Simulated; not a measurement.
# Zr2Al3: which structure is lowest, part 4 of 4

Aim: relax 2 candidate structures of Zr2Al3 by the same steps and rank them by energy.

DFT PBE, scalar-relativistic, plane waves, PAW. Earlier steps stand in the parts before.

### 8 Full relaxation (candidate B)

Contents of input.yaml:

```yaml
crystal:
  lattice:
    - [4.6337891442, 0.0, 0.0]
    - [-2.3168945721, 4.0129791147, 0.0]
    - [0.0, 0.0, 5.8147062243]
  atoms:
    - { symbol: Zr, position: [0.3333333333, 0.6666666667, 0.1560914542] }
    - { symbol: Zr, position: [0.6666666667, 0.3333333333, 0.8439085458] }
    - { symbol: Al, position: [0.0, 0.0, 0.0] }
    - { symbol: Al, position: [0.3333333333, 0.6666666667, 0.6404484632] }
    - { symbol: Al, position: [0.6666666667, 0.3333333333, 0.3595515368] }
basis:
  ecutwfc: 420
kpoints:
  mp_grid: { grid: [12, 12, 8] }
hamiltonian:
  xc: pbe
scf:
  occupations: { method: gaussian, width: 0.1 }
output:
  forces: true
  stress: true
  eigenvalues: true
relax:
  adjacent_minimum: "off"
  f_tol: 0.01
  max_steps: 80
  cell: { stress_tol: 0.05 }
```

On the command line:

```bash
$ dft run input.yaml --threads 1 --pin off --max-ram 2560MiB --backend cpu --events-out ev --progress --plain --runs-dir out
```

The log of the run:

```text
Warning: RAYON_NUM_THREADS=1 ignored (pool sized by the plan → 1); use --threads N
Engine: dft, x86_64-unknown-linux-gnu
Pseudopotentials: kind: paw
Pseudopotential: Zr, paw, valence charge 12, recommended cutoff 420 eV (normal), Zr.paw
Pseudopotential: Al, paw, valence charge 3, recommended cutoff 420 eV (normal), Al.paw
Functional definition: PBE
  parameter kappa = 0.804
  parameter beta = 0.06672455060314922
  exchange = pbe_x(kappa = kappa, mu = beta*pi^2/3)
  correlation = pbe_c(beta = beta)
Crystal: 5 atoms, lattice volume = 108.126 Å³
Basis set: ecut = 420 eV, 2149 PW (Γ), exchange–correlation on 64×64×80 points (8 copies of the dense FFT grid, shifted against one another)
Bands: 22, of which v1, the nominal top of the filled ones, is band 17 counted from 1 (16 counted from 0)
Symmetry: 12 space group operations
Space group: P-3m1 (ITA 164), of the structure as read, at distance tolerance 4.8e-5 Å
k-points: 131 of 1152
Non-local potential: Zr, projectors of the file, l = 0: 3, l = 1: 2, l = 2: 2, l = 3: 2
Non-local potential: Al, projectors of the file, l = 0: 2, l = 1: 2, l = 2: 1
PAW form: soft (Blöchl's): semilocal exchange-correlation on the pseudo side does not see the compensation charge
PAW one-centre angular grid: Zr, 590 points (default); XC on 64 Gauss nodes
PAW one-centre angular grid: Al, 110 points (default); XC on 64 Gauss nodes
Initial density: superposition of atomic densities (neutral atoms: chi_scale 0, normalization atom), corrected by the library's trained network
Initial wavefunctions: pseudopotential atomic-orbital guess
Functional: x = pbe(κ = 0.804, μ = 0.2195149727645171), c = pbe(β = 0.06672455060314922)
SCF iter   1: F=—  HF=-9980.455024 eV  |F-HF|=—  |Δ(HF+E_count)|=         —  Δρ=4.21e-3  dr2=9.20e-2  ethr=1.77e-3  ⟨swp⟩=5.9  Hψ=14668  notcnv=0
preconditioner: auto → Kerker (q_TF=auto, 2.239 Å⁻¹)  [metal: Δε(μ)=0.006 eV  Ē_g=4.195 eV  σ=0.100 eV  W_gap=0.03  n_scr=22 (ndim 8)  ℏωp=14.7 eV  f_vac=0.000  D(μ)=2.42/eV (n_scr^D=20)]
SCF iter   2: F=—  HF=-9980.442492 eV  |F-HF|=—  |Δ(HF+E_count)|=   1.25e-2  Δρ=2.41e-3  dr2=3.15e-2  ethr=2.79e-4  ⟨swp⟩=1.0  Hψ=3930  notcnv=0
SCF iter   3: F=—  HF=-9980.435761 eV  |F-HF|=—  |Δ(HF+E_count)|=   6.73e-3  Δρ=4.72e-4  dr2=7.76e-4  ethr=9.53e-5  ⟨swp⟩=2.0  Hψ=3647  notcnv=0
SCF iter   4: F=—  HF=-9980.435581 eV  |F-HF|=—  |Δ(HF+E_count)|=   1.80e-4  Δρ=1.71e-4  dr2=8.16e-5  ethr=2.35e-6  ⟨swp⟩=2.0  Hψ=3754  notcnv=0
SCF iter   5: F=—  HF=-9980.435579 eV  |F-HF|=—  |Δ(HF+E_count)|=   2.67e-6  Δρ=6.17e-5  dr2=1.02e-5  ethr=2.47e-7  ⟨swp⟩=2.3  Hψ=3724  notcnv=0
SCF iter   6: F=—  HF=-9980.435584 eV  |F-HF|=—  |Δ(HF+E_count)|=   5.86e-6  Δρ=1.79e-5  dr2=4.38e-7  ethr=3.10e-8  ⟨swp⟩=2.0  Hψ=3858  notcnv=0
SCF iter   7: F=-9980.435585 eV  HF=-9980.435585 eV  |F-HF|=3.32e-8  |Δ(HF+E_count)|=   7.37e-7  Δρ=3.53e-6  dr2=1.73e-8  ethr=3.03e-10  ⟨swp⟩=7.5  Hψ=11906  notcnv=0
SCF 1 converged in 7 iterations: F = -9980.435585 eV  dr2 = 1.73e-8
relax step   1: F+E_penalty+E_count = -9980.43558522 eV  Δ(F+E_penalty+E_count) = +0.000e0 eV  max|allowed force component| = 2.648e-2 eV/Å  Δτ_max = 0.0000 Å  P = -0.102 GPa  Ω = 108.126 Å³  (7 SCF iters, dr2 threshold 1.00e-7 eV, accepted)
Crystal: 5 atoms, lattice volume = 107.915 Å³
Initial density: handed on by an earlier stage of this run
Initial wavefunctions: those handed on with the density
iter 1 solved again at ethr=1.41e-6 eV; its pass at ethr=3.10e-3 eV (dr2=4.65e-4 eV) is discarded
SCF iter   1: F=—  HF=-9980.436336 eV  |F-HF|=—  |Δ(HF+E_count)|=         —  Δρ=4.81e-4  dr2=5.78e-4  ethr=1.41e-6  ⟨swp⟩=2.1  Hψ=16185  notcnv=0
preconditioner: auto → Kerker (q_TF=auto, 2.239 Å⁻¹)  [metal: Δε(μ)=0.004 eV  Ē_g=4.190 eV  σ=0.100 eV  W_gap=0.02  n_scr=22 (ndim 8)  ℏωp=14.7 eV  f_vac=0.000  D(μ)=2.43/eV (n_scr^D=20)]
SCF iter   2: F=—  HF=-9980.436239 eV  |F-HF|=—  |Δ(HF+E_count)|=   9.61e-5  Δρ=2.60e-4  dr2=1.74e-4  ethr=1.41e-6  ⟨swp⟩=1.3  Hψ=3033  notcnv=0
SCF iter   3: F=—  HF=-9980.436190 eV  |F-HF|=—  |Δ(HF+E_count)|=   4.94e-5  Δρ=4.46e-5  dr2=5.74e-6  ethr=5.29e-7  ⟨swp⟩=2.0  Hψ=3655  notcnv=0
SCF iter   4: F=-9980.436188 eV  HF=-9980.436188 eV  |F-HF|=3.47e-8  |Δ(HF+E_count)|=   1.56e-6  Δρ=1.10e-5  dr2=1.69e-7  ethr=1.14e-9  ⟨swp⟩=3.7  Hψ=12423  notcnv=0
SCF 2 converged in 4 iterations: F = -9980.436188 eV  dr2 = 1.69e-7
relax step   2: F+E_penalty+E_count = -9980.43618843 eV  Δ(F+E_penalty+E_count) = -6.032e-4 eV  max|allowed force component| = 2.996e-2 eV/Å  Δτ_max = 0.0060 Å  P = +0.027 GPa  Ω = 107.915 Å³  energy of the carried Pulay correction = +4.631e-5 eV  (4 SCF iters, dr2 threshold 3.75e-7 eV, accepted)
Crystal: 5 atoms, lattice volume = 107.968 Å³
iter 1 solved again at ethr=9.45e-8 eV; its pass at ethr=3.10e-3 eV (dr2=3.12e-5 eV) is discarded
SCF iter   1: F=—  HF=-9980.436307 eV  |F-HF|=—  |Δ(HF+E_count)|=         —  Δρ=1.68e-4  dr2=3.36e-5  ethr=9.45e-8  ⟨swp⟩=2.3  Hψ=15346  notcnv=0
preconditioner: auto → Kerker (q_TF=auto, 2.239 Å⁻¹)  [metal: Δε(μ)=0.006 eV  Ē_g=4.190 eV  σ=0.100 eV  W_gap=0.04  n_scr=22 (ndim 8)  ℏωp=14.7 eV  f_vac=0.000  D(μ)=2.41/eV (n_scr^D=20)]
SCF iter   2: F=—  HF=-9980.436297 eV  |F-HF|=—  |Δ(HF+E_count)|=   1.02e-5  Δρ=1.02e-4  dr2=1.28e-5  ethr=9.45e-8  ⟨swp⟩=1.0  Hψ=2882  notcnv=0
SCF iter   3: F=—  HF=-9980.436294 eV  |F-HF|=—  |Δ(HF+E_count)|=   2.67e-6  Δρ=1.40e-5  dr2=4.25e-7  ethr=3.89e-8  ⟨swp⟩=2.0  Hψ=4388  notcnv=0
SCF iter   4: F=—  HF=-9980.436294 eV  |F-HF|=—  |Δ(HF+E_count)|=   5.27e-8  Δρ=4.96e-6  dr2=6.25e-8  ethr=1.76e-10  ⟨swp⟩=4.1  Hψ=9916  notcnv=0
SCF iter   5: F=-9980.436294 eV  HF=-9980.436294 eV  |F-HF|=2.57e-9  |Δ(HF+E_count)|=   1.64e-8  Δρ=1.78e-6  dr2=9.67e-9  ethr=1.76e-10  ⟨swp⟩=4.0  Hψ=8507  notcnv=0
SCF 3 converged in 5 iterations: F = -9980.436294 eV  dr2 = 9.67e-9
relax step   3: F+E_penalty+E_count = -9980.43629418 eV  Δ(F+E_penalty+E_count) = -1.058e-4 eV  max|allowed force component| = 4.858e-3 eV/Å  Δτ_max = 0.0052 Å  P = -0.030 GPa  Ω = 107.968 Å³  energy of the carried Pulay correction = +3.465e-5 eV  (5 SCF iters, dr2 threshold 5.82e-8 eV, accepted)
Initial wavefunctions: pseudopotential atomic-orbital guess (no wavefunctions were taken with the density)
iter 1 solved again at ethr=2.27e-8 eV; its pass at ethr=3.10e-3 eV (dr2=7.50e-6 eV) is discarded
SCF iter   1: F=—  HF=-9980.436265 eV  |F-HF|=—  |Δ(HF+E_count)|=         —  Δρ=3.78e-6  dr2=1.17e-8  ethr=2.27e-8  ⟨swp⟩=3.8  Hψ=24116  notcnv=0
preconditioner: auto → Kerker (q_TF=auto, 2.239 Å⁻¹)  [metal: Δε(μ)=0.007 eV  Ē_g=4.190 eV  σ=0.100 eV  W_gap=0.04  n_scr=22 (ndim 8)  ℏωp=14.7 eV  f_vac=0.000  D(μ)=2.41/eV (n_scr^D=20)]
SCF iter   2: F=—  HF=-9980.436259 eV  |F-HF|=—  |Δ(HF+E_count)|=   6.04e-6  Δρ=2.18e-6  dr2=6.58e-9  ethr=3.53e-11  ⟨swp⟩=2.6  Hψ=5287  notcnv=0
SCF iter   3: F=—  HF=-9980.436259 eV  |F-HF|=—  |Δ(HF+E_count)|=   4.63e-9  Δρ=9.89e-7  dr2=2.56e-9  ethr=1.99e-11  ⟨swp⟩=1.7  Hψ=3087  notcnv=0
SCF iter   4: F=—  HF=-9980.436259 eV  |F-HF|=—  |Δ(HF+E_count)|=   1.65e-9  Δρ=3.88e-7  dr2=1.58e-10  ethr=7.77e-12  ⟨swp⟩=2.0  Hψ=3963  notcnv=0
SCF iter   5: F=-9980.436259 eV  HF=-9980.436259 eV  |F-HF|=5.46e-12  |Δ(HF+E_count)|=  1.22e-10  Δρ=1.76e-7  dr2=3.62e-11  ethr=1.00e-12  ⟨swp⟩=4.4  Hψ=9544  notcnv=0
SCF 4 converged in 5 iterations: F = -9980.436259 eV  dr2 = 3.62e-11
relax step   4: F+E_penalty+E_count = -9980.43625853 eV  Δ(F+E_penalty+E_count) = +3.564e-5 eV  max|allowed force component| = 4.834e-3 eV/Å  Δτ_max = 0.0000 Å  P = -0.030 GPa  Ω = 107.968 Å³  stress off target by 4.81e-2 GPa  SCF on the basis re-selected at this cell (its energy is not comparable with the rows above)  (5 SCF iters)
basis re-selected at this cell: Δ(F+E_penalty+E_count) = +3.564e-5 eV, ΔP = -0.000 GPa vs the last step (what re-selecting the basis moved, of the pressure what is left beyond the Pulay correction that the steps carried, after the strain that the cell walked since its last selection, with what the two solves' SCF thresholds leave and, on support functions, any second-order correction that the steps lacked; it is no measure of the basis error at this ecutwfc). This SCF's stress stands 4.81e-2 GPa from its target on what of the cell is left free (relax.cell.stress_tol is 5.00e-2 GPa) and its largest allowed force component is 4.83e-3 eV/Å (relax.f_tol is 1.00e-2 eV/Å): within both
SCF converged after 5 iterations
Free energy (F): -9980.436259 eV
Harris-Foulkes:  -9980.436259 eV  (|F-HF|=5.46e-12)
Internal energy: -9980.424209 eV  (E = F + TS)
E sigma→0 (E₀):  -9980.430234 eV
Entropy (-TS):   -0.012049 eV (-2.410 meV/atom)
Fermi energy:    8.992081 eV
--- Per-component energies (eV) ---
  E_band       = -268.434579
  E_kinetic    = 731.806898
  E_local      = -1935.508952  (includes V_loc(G=0)·N_el)
  E_nonlocal   = 192.865608
  E_hartree    = 690.556038
  E_xc         = -440.625462
  E_vxc        = -466.204973  (∫ρ·V_xc dr)
  E_paw        = -7310.766484  (= ΣΔE_a)
  E_vpaw       = -172.505196  (= ΣTr[D̂ρ^β])
  E_aug_tail   = 0.000043  (compensation charges beyond the density's cutoff)
  E_ewald      = -1908.751898
  E_smearing   = -0.012049  (= −TS)
  E_closure    = 0.000000  (closes the sum)
  Σ components = -9980.436259   (vs F -9980.436259, Δ=0.00e0)
--- Forces (eV/Å), atoms counted from 1 ---
  atom   1  Zr     0.00000000    -0.00000000    -0.00311709
  atom   2  Zr    -0.00000000     0.00000000     0.00311709
  atom   3  Al     0.00000000    -0.00000000     0.00000000
  atom   4  Al     0.00000000    -0.00000000    -0.00483388
  atom   5  Al    -0.00000000     0.00000000     0.00483388
  max |Σ_I F_I| component: 2.31e-18 eV/Å
--- Stress (GPa, compression-positive) ---
       -0.020930      -0.000000       0.000000
        0.000000      -0.020930      -0.000000
       -0.000000      -0.000000      -0.048130
  P = ⅓ Tr σ = -0.0300 GPa (-0.300 kbar)
--- Band table (eV; the first three rows and the last of 131) ---
  k-point 0: bands = ["-39.7407", "-39.6775", "-17.9210", "-17.9210", "-17.8435", "-17.7335", "-17.7335", "-17.6641", "0.9614", "4.4309", "4.8955", "6.5721", "6.5721", "8.0277", "8.0277", "8.7188", "8.7188", "9.7973", "10.6545", "10.9078", "10.9078", "12.3738"]
  k-point 1: bands = ["-39.7407", "-39.6775", "-17.9208", "-17.9208", "-17.8424", "-17.7337", "-17.7337", "-17.6658", "1.0388", "4.0156", "5.2674", "6.5366", "6.5366", "7.9866", "7.9866", "8.8319", "8.8319", "9.6543", "10.8291", "10.9735", "10.9735", "11.7726"]
  k-point 2: bands = ["-39.7405", "-39.6776", "-17.9203", "-17.9203", "-17.8395", "-17.7341", "-17.7341", "-17.6702", "1.2652", "3.4057", "5.7645", "6.4592", "6.4592", "7.8940", "7.8940", "9.1352", "9.1352", "9.4583", "10.3894", "11.0135", "11.0135", "11.9848"]
  k-point 130: bands = ["-39.7084", "-39.7084", "-17.9803", "-17.9393", "-17.9393", "-17.7032", "-17.6539", "-17.6539", "3.9728", "4.3649", "4.3649", "5.6945", "5.6945", "6.0682", "8.1845", "8.1845", "9.0036", "9.6158", "10.2472", "10.5321", "10.5321", "11.2174"]
--- Relaxed structure (3 steps of the walk, 3 accepted, 1 SCFs on fresh bases) ---
  F+E_penalty+E_count = -9980.43625853 eV   max|allowed force component| = 4.834e-3 eV/Å   (the final SCF, on the basis selected at the relaxed cell)
  cell:  # Å, volume = 107.9680 Å³
    - [4.638242094726613, -7.992607508126248e-33, 3.933861507905888e-33]
    - [-2.3191210473633066, 4.016835482935596, -1.7540983329112977e-32]
    - [2.037245536711561e-33, -2.0999300147642245e-32, 5.795057358890734]
  atoms:
    - { symbol: Zr, position: [0.3333333333333333, 0.6666666666666666, 0.15742845333752845] }
    - { symbol: Zr, position: [0.6666666666666666, 0.3333333333333333, 0.8425715466624716] }
    - { symbol: Al, position: [-6.524663960248362e-34, -1.0238405011870783e-34, -8.950014372492089e-20] }
    - { symbol: Al, position: [0.3333333333333333, 0.6666666666666666, 0.6421843740210016] }
    - { symbol: Al, position: [0.6666666666666666, 0.3333333333333333, 0.35781562597899846] }
```

It took 54 s on 1 thread of Intel Xeon at 2.80GHz (Skylake/Cascade Lake), shared host; peak memory 0.6 GiB.

Step by step:

```csv
step,energy from step 1 (eV/cell),largest force component (eV/Å),pressure (GPa),volume (Å³)
1,0.0000,0.0265,-0.10,108.13
2,-0.0006,0.0300,0.03,107.91
3,-0.0007,0.0049,-0.03,107.97
4,-0.0007,0.0048,-0.03,107.97
```

Step 1 is the start. Step 4 repeats the geometry before it on a plane-wave basis chosen anew for that cell, so its energy need not be comparable with the rows above.

|  | before | after | change |
| --- | --- | --- | --- |
| a (Å) | 4.634 | 4.638 | +0.1 % |
| b (Å) | 4.634 | 4.638 | +0.1 % |
| c (Å) | 5.815 | 5.795 | -0.3 % |
| volume (Å³/atom) | 21.63 | 21.59 | -0.1 % |
| shortest distance (Å) | 2.816 | 2.809 | -0.3 % |
| space group (0.01 Å) | P-3m1 | P-3m1 | same |

Forces and stress were held to the start's 12 operations: a distortion of lower symmetry was not tested.

### 9 Variant: basis.precision f64, hubbard.sites [{species: Zr, l: d, u_eff: 3.0}], hubbard.double_counting fll, eigensolver.kind davidson, accuracy medium

Contents of input.yaml:

```yaml
crystal:
  lattice:
    - [4.6382420947, 0.0, 0.0]
    - [-2.3191210474, 4.0168354829, 0.0]
    - [0.0, 0.0, 5.7950573589]
  atoms:
    - { symbol: Zr, position: [0.3333333333, 0.6666666667, 0.1574284533] }
    - { symbol: Zr, position: [0.6666666667, 0.3333333333, 0.8425715467] }
    - { symbol: Al, position: [0.0, 0.0, 0.0] }
    - { symbol: Al, position: [0.3333333333, 0.6666666667, 0.642184374] }
    - { symbol: Al, position: [0.6666666667, 0.3333333333, 0.357815626] }
basis:
  ecutwfc: 420
  precision: f64
kpoints:
  mp_grid: { grid: [12, 12, 8] }
hamiltonian:
  xc: pbe
  hubbard: { sites: [{ species: Zr, l: d, u_eff: 3.0 }], double_counting: fll }
scf:
  occupations: { method: gaussian, width: 0.1 }
  eigensolver: { kind: davidson }
output:
  forces: true
  eigenvalues: true
  stress: true
accuracy: medium
```

On the command line:

```bash
$ dft run input.yaml --threads 1 --pin off --max-ram 2560MiB --backend cpu --events-out ev --progress --plain --runs-dir out
```

The log of the run (excerpt; [...] marks lines left out):

```text
Warning: RAYON_NUM_THREADS=1 ignored (pool sized by the plan → 1); use --threads N
Zr: projections on atomic orbitals take those of the free atom [Ar 3d10] 4s2 4p6 4d2 5s2, of charge +0.00 (hamiltonian.pseudopotentials.projection_atoms); the dataset's partial waves leave at most 4.4e-6 of an orbital's norm unspanned inside its sphere
[...]
  atom   3  Al     0.00000000    -0.00000000     0.00000000
  atom   4  Al    -0.00000000     0.00000000    -0.07810697
  atom   5  Al     0.00000000     0.00000000     0.07810697
[...]
--- Stress (GPa, compression-positive) ---
        2.205694      -0.000000       0.000000
       -0.000000       2.205694       0.000000
        0.000000       0.000000       2.091323
  P = ⅓ Tr σ = 2.1676 GPa (21.676 kbar)
--- Band table (eV; the first three rows and the last of 131) ---
[... band rows left out ...]
[...]
Occupation matrices written to <dir>
```

Run time: 27 s. Hardware: 1 thread of Intel Xeon at 2.80GHz (Skylake/Cascade Lake), shared host; peak memory 0.81 GiB.

| run | ending | energy change | pressure (GPa) | gap (eV) | force (eV/Å) | cycles | time |
| --- | --- | --- | --- | --- | --- | --- | --- |
| step 8 | converged | 0 | 0.0 | 0.00 | 0.00 | - | 54 s |
| variant | converged | +1.31 eV/atom (U changed: no physical gain or loss) | 2.2 | 0.00 | 0.08 | 9 | 27 s |

Changing the arithmetic precision, Hubbard U and solver moves the energy by +1.31 eV/atom, and the pressure goes from 0.0 to 2.2 GPa and the largest force goes from 0.00 to 0.08 eV/Å. The U term adds an energy of its own, so the shift says nothing about which run is better.

### 10 Results

This closing draws on all 4 parts.

Formation energies count from the elements, computed with the same settings in runs not shown here.

| candidate | start | space group at the end | atoms | volume (Å³/atom) | energy above the lowest (meV/atom) | gap on the mesh (eV) | formation energy (eV/atom) |
| --- | --- | --- | --- | --- | --- | --- | --- |
| A | tetradymite type (R-3m, No. 166) | R-3m | 5 | 19.10 | 0.0 | 0.00 | -0.315 |
| B | A-type sesquioxide type (P-3m1, No. 164) | P-3m1 | 5 | 21.59 | 265.0 | 0.00 | -0.050 |

**Reading.** The lowest is A, in R-3m; B follows 265 meV/atom higher. The ranking holds among these candidates alone. With -0.31 eV/atom the lowest lies under the elements, which doesn't yet make it stable against other compounds of them.
